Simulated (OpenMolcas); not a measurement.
# A workflow on Si4H10 (SMILES [SiH3][SiH]([SiH3])[SiH3])

Wanted: the energy (HF/ANO-R0), then the energy (CASSCF(2,2)/ANO-R1), then the energy along one coordinate (CASPT2(2,2)/ANO-R1), then the energy along one coordinate (SC-NEVPT2(2,2)/ANO-R1), then the energy along one coordinate (MC-PDFT[tPBE](2,2)/ANO-R1) of Si4H10. 

Program for the calculation: OpenMolcas 26.06.

## 1. The structure to begin with

The species is Si4H10 (14 atoms), meant as a singlet with charge 0. SMILES: `[SiH3][SiH]([SiH3])[SiH3]`. The coordinates come from a PBE0-D4/def2-TZVP relaxation.

Bond lengths: Si1–Si2 2.337 Å, Si2–Si3 2.337 Å, Si2–Si4 2.337 Å, Si1–H5 1.488 Å, Si1–H6 1.488 Å, Si1–H7 1.488 Å, Si2–H8 1.492 Å, Si3–H9 1.488 Å, Si3–H10 1.488 Å, Si3–H11 1.488 Å, Si4–H12 1.488 Å, Si4–H13 1.488 Å, Si4–H14 1.488 Å. Some angles: Si1–Si2–Si3 109.6°, Si1–Si2–Si4 109.6°, Si3–Si2–Si4 109.6°, Si1–Si2–H8 109.3°, Si3–Si2–H8 109.3°, Si4–Si2–H8 109.3°, Si2–Si1–H5 110.8°, Si2–Si1–H6 110.8°, Si2–Si1–H7 109.2°, Si2–Si3–H9 109.2°.

## 2. The energy at HF/ANO-R0 (sfX2C) (run 1)

Input file coord.xyz:

```xyz
14

Si    -1.586600     0.449770    -1.468220
Si    -0.437700    -0.033320     0.509060
Si     1.124000     1.651140     0.941090
Si     0.660040    -2.085920     0.297480
H     -2.588800    -0.607930    -1.768740
H     -2.287510     1.758070    -1.365710
H     -0.615640     0.517850    -2.593590
H     -1.409520    -0.107160     1.639330
H      2.091010     1.722300    -0.187470
H      1.875310     1.366450     2.193260
H      0.452630     2.971990     1.075490
H      1.404530    -2.417500     1.542160
H      1.628750    -2.008150    -0.829180
H     -0.310500    -3.177580     0.015050
```

Input file step1.input:

```
>>> EXPORT MOLCAS_PRINT=2

&GATEWAY
 COORD = coord.xyz
 BASIS = ANO-R0
 GROUP = NoSym

&SEWARD

&SCF
 PRORBITALS = 0

&LOCALISATION
 OCCUPIED
 FREEZE
 PIPEK-MEZEY

&LOCALISATION
 FILEORB = $Project.LocOrb
 VIRTUAL
 PIPEK-MEZEY
```

Run with:

```sh
$ export MOLCAS_MEM=1860
$ pymolcas step1.input > step1.log
```

The program printed, cut to the lines that bear on the results:

```text
--- Start Module: gateway ---
[...]
--- Stop Module: gateway /rc=_RC_ALL_IS_WELL_ ---
[...]
      Basis functions           46
[...]
       Convergence after   8 Iterations
[...]
::    Total SCF energy                              -1162.9465955990
[...]
      Total spin, S                                     0.0000000000
[...]
      Total electronic charge=   66.000000
      Total            charge=   -0.000000
[...]
      Dipole Moment (debye):
      Origin of the operator (angstrom)=   -0.0531   -0.0041    0.0618
                   X= -3.4972E-01               Y= -2.6901E-02               Z=  4.0669E-01           Total=  5.3705E-01
      Quadrupole Moment (debye*angstrom):
[...]
--- Start Module: localisation ---
[...]
--- Stop Module: localisation /rc=_RC_ALL_IS_WELL_ ---
--- Start Module: localisation ---
[...]
--- Stop Module: localisation /rc=_RC_ALL_IS_WELL_ ---
[...]
```

Wall time 3.9 s (1 thread of Arm Neoverse V2, shared host); peak memory 0.39 GiB.

## 3. The energy at CASSCF(2,2)/ANO-R1 (sfX2C, RICD fitting) (run 2)

coord.xyz is that of step 2.

Input file step2.inp:

```
* H10Si4 CASSCF
>>> EXPORT MOLCAS_PRINT=2
&GATEWAY
Coord = coord.xyz
Basis = ANO-R0
Group = NoSym
&SEWARD
&RASSCF
FileOrb = $CurrDir/step1.LocOrb
Alter = 1
1 34 37
Spin = 1
Nactel = 2 0 0
Inactive = 32
Ras2 = 2
OrbListing = Nothing
>>> COPY $Project.RunFile RUNFIL1
>>> COPY $Project.RasOrb INPORB
&GATEWAY
Coord = coord.xyz
Basis = ANO-R1
Group = NoSym
RICD
&SEWARD
>>> COPY $Project.RunFile RUNFIL2
&EXPBAS
&RASSCF
FileOrb = $Project.ExpOrb
Spin = 1
Nactel = 2 0 0
Inactive = 32
Ras2 = 2
OrbListing = Nothing
OrbAppear = Compact
```

Run with:

```sh
$ export MOLCAS_MEM=1860
$ pymolcas step2.inp > step2.log
```

The program printed, cut to the lines that bear on the results:

```text
--- Start Module: gateway ---
[...]
      Basis functions           46
[...]
      Number of active orbitals                  2
[...]
      Spin quantum number                      0.0
[...]
      Active orbitals                            2
[...]
      Number of CSFs                             3
[...]
      Number of root(s) required                 1
[...]
      Convergence after  9 iterations
[...]
      printout of CI-coefficients larger than  0.05 for root  1
      energy=   -1162.954205
      conf/sym  11     Coeff  Weight
             1  20   0.99510 0.99023
             3  02  -0.09884 0.00977
      Natural orbitals and occupation numbers for root  1
      sym 1:   1.980461   0.019539
      ************************************************************************************************************************
      *                                                    Final results                                                     *
[...]
::    RASSCF root number  1 Total energy:  -1162.95420510
[...]
      Basis functions          122
[...]
      Convergence after 19 iterations
[...]
::    RASSCF root number  1 Total energy:  -1164.00000425
[...]
      Total electronic charge=   66.000000
      Total            charge=   -0.000000
[...]
```

It took 20 s on 1 thread of Arm Neoverse V2, shared host; peak memory 0.39 GiB.

## 4. The energy along one coordinate at CASPT2(2,2)/ANO-R1 (sfX2C, RICD fitting, ipea shift 0.25 Eh, pt2 variant SS) (run 3)

Input file step3.inp:

```
>>> COPY $CurrDir/step2.RasOrb $Project.RasOrb
>>> ForEach K in (1, 2, 3, 4, 5, 6, 7, 8, 9)

&GATEWAY
 Coord = $CurrDir/point$K.xyz
 Basis = ANO-R1
 Group = NoSym
 RICD

&SEWARD

&RASSCF
 FileOrb = $Project.RasOrb
 Spin = 1
 Nactel = 2 0 0
 Inactive = 32
 Ras2 = 2
 OrbListing = Nothing
 OrbAppear = Compact

&CASPT2
 Imaginary = 0.2
 Frozen = 20
>>> EndDo
```

Run with:

```sh
$ export MOLCAS_MEM=1860
$ pymolcas step3.inp > step3.log
```

The program printed:

```text
--- Start Module: gateway ---

                                              &GATEWAY

                       available to each process: 1.9 GB of memory, 1 thread

++    Symmetry information:
      ---------------------

                    Character Table for C1

                             E
                    a        1  x, y, xy, Rz, z, xz, Ry, yz, Rx, I
--

++    Basis set information:
      ----------------------

      Basis set label: SI.ANO-R...4S3P1D.

      Electronic valence basis set:
      ------------------
      Associated Effective Charge  14.000000 au
      Associated Actual Charge     14.000000 au
      Nuclear Model: Finite nucleus - Gaussian distribution
        Gaussian exponent, Xi/bohr**(-2):  4.34677E+08

      Shell  nPrim  nBasis  Cartesian Spherical Contaminant
         s      16       4        X
         p      11       3        X
         d       7       1                 X

      Basis set label: H.ANO-R...2S1P.

      Electronic valence basis set:
      ------------------
      Associated Effective Charge   1.000000 au
      Associated Actual Charge      1.000000 au
      Nuclear Model: Finite nucleus - Gaussian distribution
        Gaussian exponent, Xi/bohr**(-2):  2.12482E+09

      Shell  nPrim  nBasis  Cartesian Spherical Contaminant
         s       7       2        X
         p       4       1        X
--

++    Molecular structure info:
      -------------------------

                    ************************************************
                    **** Cartesian Coordinates / bohr, angstrom ****
                    ************************************************

     Center  Label                x              y              z                     x              y              z
        1      SI1             -2.781526       0.758818      -2.401566             -1.471920       0.401549      -1.270854
        2      SI2             -0.827133      -0.062966       0.961984             -0.437700      -0.033320       0.509060
        3      SI3              2.124052       3.120202       1.778402              1.124000       1.651140       0.941090
[... 10 lines of this table left out ...]
       14      H14             -0.586760      -6.004756       0.028440             -0.310500      -3.177580       0.015050

                    ***************************************
                    *    InterNuclear Distances / bohr    *
                    ***************************************

               1 SI1           2 SI2           3 SI3           4 SI4           5 H5            6 H6
    1 SI1      0.000000
    2 SI2      3.975984        0.000000
    3 SI3      6.863889        4.416853        0.000000
    4 SI4      6.863746        4.416855        7.219424        0.000000
[... 9 lines of this table left out ...]
   14 H14      7.514510        6.019481        9.678623        2.811463        6.957580       10.133524

               7 H7            8 H8            9 H9           10 H10          11 H11          12 H12
    7 H7       0.000000
    8 H8       7.892602        0.000000
    9 H9       6.856891        8.223638        0.000000
   10 H10      9.912385        6.883500        4.567133        0.000000
   11 H11      8.285526        6.883036        4.567153        4.571101        0.000000
   12 H12      9.905712        6.882856        8.577113        7.310051       10.379827        0.000000
   13 H13      6.847665        8.223759        7.206211        8.573582       10.318116        4.567158
   14 H14      8.270149        6.884833       10.318854       10.379840       11.880369        4.571073

              13 H13          14 H14
   13 H13      0.000000
   14 H14      4.567113        0.000000

                    *******************************************
                    *    InterNuclear Distances / angstrom    *
                    *******************************************

               1 SI1           2 SI2           3 SI3           4 SI4           5 H5            6 H6
    1 SI1      0.000000
    2 SI2      2.104000        0.000000
    3 SI3      3.632213        2.337298        0.000000
    4 SI4      3.632138        2.337299        3.820355        0.000000
[... 9 lines of this table left out ...]
   14 H14      3.976507        3.185372        5.121706        1.487762        3.681793        5.362430

               7 H7            8 H8            9 H9           10 H10          11 H11          12 H12
    7 H7       0.000000
    8 H8       4.176585        0.000000
    9 H9       3.628510        4.351762        0.000000
   10 H10      5.245409        3.642592        2.416823        0.000000
   11 H11      4.384512        3.642346        2.416833        2.418923        0.000000
   12 H12      5.241877        3.642251        4.538812        3.868313        5.492768        0.000000
   13 H13      3.623628        4.351826        3.813362        4.536944        5.460112        2.416836
   14 H14      4.376374        3.643297        5.460503        5.492775        6.286820        2.418908

              13 H13          14 H14
   13 H13      0.000000
   14 H14      2.416812        0.000000

                    **************************************
                    *    Valence Bond Angles / degree    *
                    **************************************
                          Atom centers                 Phi
                      5 H5       1 SI1      6 H6       108.77
                      5 H5       1 SI1      7 H7       108.62
                      6 H6       1 SI1      7 H7       108.62
                      9 H9       3 SI3     10 H10      108.62
[... 133 lines left out ...]
                                         RASSCF iterations: Energy and convergence statistics
[... 22 lines left out ...]
      energy=   -1163.976759
[... 11 lines left out ...]
++    Final optimization conditions:
[... 17 lines left out ...]
      Von Neumann Entropy (Root   1) =  0.03720
[... 122 lines left out ...]
 ###    WARNING: User changed nr of frozen orbitals.                         ###
[... 89 lines left out ...]
      Reference energy:       -1163.9767588477
[... 218 lines left out ...]
      Nuclear repulsion energy =  328.84757743
[... 90 lines left out ...]
      printout of CI-coefficients larger than  0.05 for root  1
[... 9 lines left out ...]
      *                                                    Final results                                                     *
[... 19 lines left out ...]
::    RASSCF root number  1 Total energy:  -1163.99999500
[... 111 lines left out ...]
      Spin density orbitals for root   1 are written to the SPDORB.1 file
[... 98 lines left out ...]
  FINAL CASPT2 RESULT:
[... 25 lines left out ...]
::    CASPT2 Root  1     Total energy:  -1164.39823574
[... 282 lines left out ...]
      Note: transformation to natural orbitals
[... 8 lines left out ...]
      Natural orbitals and occupation numbers for root  1
[... 20 lines left out ...]
      Final state energy(ies):
[... 113 lines left out ...]
      Natural orbitals for root   1 are written to the RASORB.1 file
[... 72 lines left out ...]
 Compute H0 matrices for state    1
[... 34 lines left out ...]
      Reference weight:           0.84141
[... 292 lines left out ...]
      Convergence after 11 iterations
[... 12 lines left out ...]
      conf/sym  11     Coeff  Weight
[... 14 lines left out ...]
      RASSCF energy for state  1                  -1163.97599944
[... 47 lines left out ...]
      Dipole Moment (debye):
[... 130 lines left out ...]
      Imaginary shift                            0.20
[... 49 lines left out ...]
      Total energy:           -1164.3678733662
[... 236 lines left out ...]
      Convergence after 12 iterations
[... 12 lines left out ...]
      conf/sym  11     Coeff  Weight
[... 14 lines left out ...]
      RASSCF energy for state  1                  -1163.94311641
[... 47 lines left out ...]
      Dipole Moment (debye):
[... 130 lines left out ...]
      Imaginary shift                            0.20
[... 49 lines left out ...]
      Total energy:           -1164.3321764136
[... 283 lines left out ...]
                                         RASSCF iterations: Energy and convergence statistics
[... 22 lines left out ...]
      energy=   -1163.916329
[... 11 lines left out ...]
++    Final optimization conditions:
[... 17 lines left out ...]
      Von Neumann Entropy (Root   1) =  0.71968
[... 122 lines left out ...]
 ###    WARNING: User changed nr of frozen orbitals.                         ###
[... 86 lines left out ...]
      Reference energy:       -1163.9163294910
[... 218 lines left out ...]
      Nuclear repulsion energy =  276.74843730
[... 90 lines left out ...]
      printout of CI-coefficients larger than  0.05 for root  1
[... 9 lines left out ...]
      *                                                    Final results                                                     *
[... 19 lines left out ...]
::    RASSCF root number  1 Total energy:  -1163.90479959
[... 110 lines left out ...]
      Spin density orbitals for root   1 are written to the SPDORB.1 file
[... 95 lines left out ...]
  FINAL CASPT2 RESULT:
[... 27 lines left out ...]
::    CASPT2 Root  1     Total energy:  -1164.28882237
[... 282 lines left out ...]
      Note: transformation to natural orbitals
[... 8 lines left out ...]
      Natural orbitals and occupation numbers for root  1
[... 20 lines left out ...]
      Final state energy(ies):
[... 112 lines left out ...]
      Natural orbitals for root   1 are written to the RASORB.1 file
[... 72 lines left out ...]
 Compute H0 matrices for state    1
[... 31 lines left out ...]
      Reference weight:           0.84523
[... 296 lines left out ...]
      Convergence after  6 iterations
[... 12 lines left out ...]
      conf/sym  11     Coeff  Weight
[... 14 lines left out ...]
      RASSCF energy for state  1                  -1163.90173413
[... 47 lines left out ...]
      Dipole Moment (debye):
[... 53 lines left out ...]
      NBO located      0.998 non-bonded electrons on atom SI2
      NBO located      1.000 non-bonded electrons on atom SI2
      NBO located      1.000 non-bonded electrons on atom SI2
      NBO located      1.000 non-bonded electrons on atom SI2
      NBO located      0.999 non-bonded electrons on atom SI2
      NBO located      0.974 non-bonded electrons on atom SI3
      NBO located      1.000 non-bonded electrons on atom SI3
      NBO located      0.999 non-bonded electrons on atom SI3
      NBO located      0.992 non-bonded electrons on atom SI3
      NBO located      0.992 non-bonded electrons on atom SI3
      NBO located      0.974 non-bonded electrons on atom SI4
      NBO located      1.000 non-bonded electrons on atom SI4
      NBO located      0.999 non-bonded electrons on atom SI4
      NBO located      0.992 non-bonded electrons on atom SI4
      NBO located      0.992 non-bonded electrons on atom SI4
      The remaining    5.224 electrons are to be considered as diffuse
--

--

      Average orbitals are written to the RASORB file
      Natural orbitals for root   1 are written to the RASORB.1 file
      Spin density orbitals for root   1 are written to the SPDORB.1 file

--- Stop Module: rasscf /rc=_RC_ALL_IS_WELL_ ---
--- Module rasscf spent 4 seconds ---

--- Start Module: caspt2 ---

                                              &CASPT2

                       available to each process: 1.9 GB of memory, 1 thread

 ###############################################################################
 ###    WARNING: User changed nr of frozen orbitals.                         ###
 ###############################################################################

++    Wave function specifications:
      -----------------------------

      Number of closed shell electrons          24
      Number of electrons in active shells       2
      Max number of holes in RAS1 space          0
      Max number of electrons in RAS3 space      0
      Number of inactive orbitals               12
      Number of active orbitals                  2
      Number of secondary orbitals              88
      Spin quantum number                      0.0
      State symmetry                             1
      Number of CSFs                             3
      Number of CASSCF root(s) available         1
      CASPT2 state passed to geometry opt.       1
      A file JOBMIX will be created
      This is a CASSCF or RASSCF reference function
--

++    Orbital specifications:
      -----------------------

      Symmetry species                           1
                                                 a
      Frozen orbitals                           20
      Inactive orbitals                         12
      Active orbitals                            2
      Secondary orbitals                        88
      Deleted orbitals                           0
      Number of basis functions                122
--

++    CASPT2 specifications:
      ----------------------

      Type of calculation                        SS-CASPT2
      Fock operator                              state-specific
      IPEA shift                                 0.25
      Real shift                                 0.00
      Imaginary shift                            0.20
      The input orbitals will be transformed to quasi-canonical
--

--------------------------------------------------------------------------------
 Estimated memory requirements:
  POLY3 :                   250070
  RHS:                      902512
  SIGMA :                   860896
  PRPCTL:                        0
 Available workspace:    232481112

++ CASPT2 computation for group   1

********************************************************************************
 Multi-State initialization phase begins for group   1
--------------------------------------------------------------------------------
********************************************************************************
 Compute H0 matrices for state    1
--------------------------------------------------------------------------------
--------------------------------------------------------------------------------
 H0 matrices have been computed.

********************************************************************************
  CASPT2 EQUATION SOLUTION
--------------------------------------------------------------------------------

  Total nr of CASPT2 parameters:
   Before reduction:      794420
   After  reduction:      777714

 Variance of |WF0>:       0.9062692154

 The contributions to the second order correlation energy in atomic units.
-----------------------------------------------------------------------------------------------------------------------------
  IT.      VJTU        VJTI        ATVX        AIVX        VJAI        BVAT        BJAT        BJAI        TOTAL       RNORM
-----------------------------------------------------------------------------------------------------------------------------
   1    -0.000000   -0.000001   -0.000000   -0.005729   -0.010053   -0.000008   -0.035923   -0.327046   -0.378760    0.000939
   2    -0.000000   -0.000001   -0.000000   -0.005772   -0.010057   -0.000008   -0.035937   -0.327061   -0.378836    0.000087
   3    -0.000000   -0.000001   -0.000000   -0.005773   -0.010056   -0.000008   -0.035936   -0.327060   -0.378834    0.000005
-----------------------------------------------------------------------------------------------------------------------------

  FINAL CASPT2 RESULT:

      Reference energy:       -1163.9017341259
      E2 (Non-variational):      -0.3788329621
      Shift correction:          -0.0040644601
      E2 (Variational):          -0.3828974222
      Total energy:           -1164.2846315481
      Residual norm:              0.0000003499
      Reference weight:           0.84522

      Contributions to the CASPT2 correlation energy
      Active & Virtual Only:         -0.0000080950
      One Inactive Excited:          -0.0417082914
      Two Inactive Excited:          -0.3371165757

++ Denominators, etc.
--------------------------------------------------------------------------------------------------------------
 Report on small energy denominators, large coefficients, and large energy contributions.
CASE  SYMM ACTIVE-MIX  NON-ACTIVE INDICES          DENOMINATOR     RHS VALUE       COEFFICIENT     CONTRIBUTION
BJAIP    1  Se1.044 In1.028 Se1.044 In1.028         1.40839471      0.03699907     -0.02575110     -0.00095277
BJAIP    1  Se1.043 In1.029 Se1.043 In1.029         1.40728958      0.03716348     -0.02588503     -0.00096198
--

   (Skipping property calculation,
    use PROP keyword to activate)
--

  Total CASPT2 energies:
::    CASPT2 Root  1     Total energy:  -1164.28463155

  A NEW JOBIPH FILE NAMED 'JOBMIX' IS PREPARED.
********************************************************************************
--- Stop Module: caspt2 /rc=_RC_ALL_IS_WELL_ ---
--- Module caspt2 spent 1 second ---

>>> END FOREACH

.##################.
.# Happy landing! #.
.##################.

    Timing: Wall=132.94 User=126.69 System=6.11
```

Run time: 2.2 min. Hardware: 1 thread of Arm Neoverse V2, shared host; peak memory 0.12 GiB.

The scan, from its lowest point:

```tsv
Si2–Si1 (Å)	energy (kJ/mol)
2.104	50.1
2.337	0.0
2.571	14.3
2.922	79.7
3.389	173.4
3.973	250.9
4.675	287.3
5.610	297.2
7.012	298.3
```

[end of part 1 of 3]
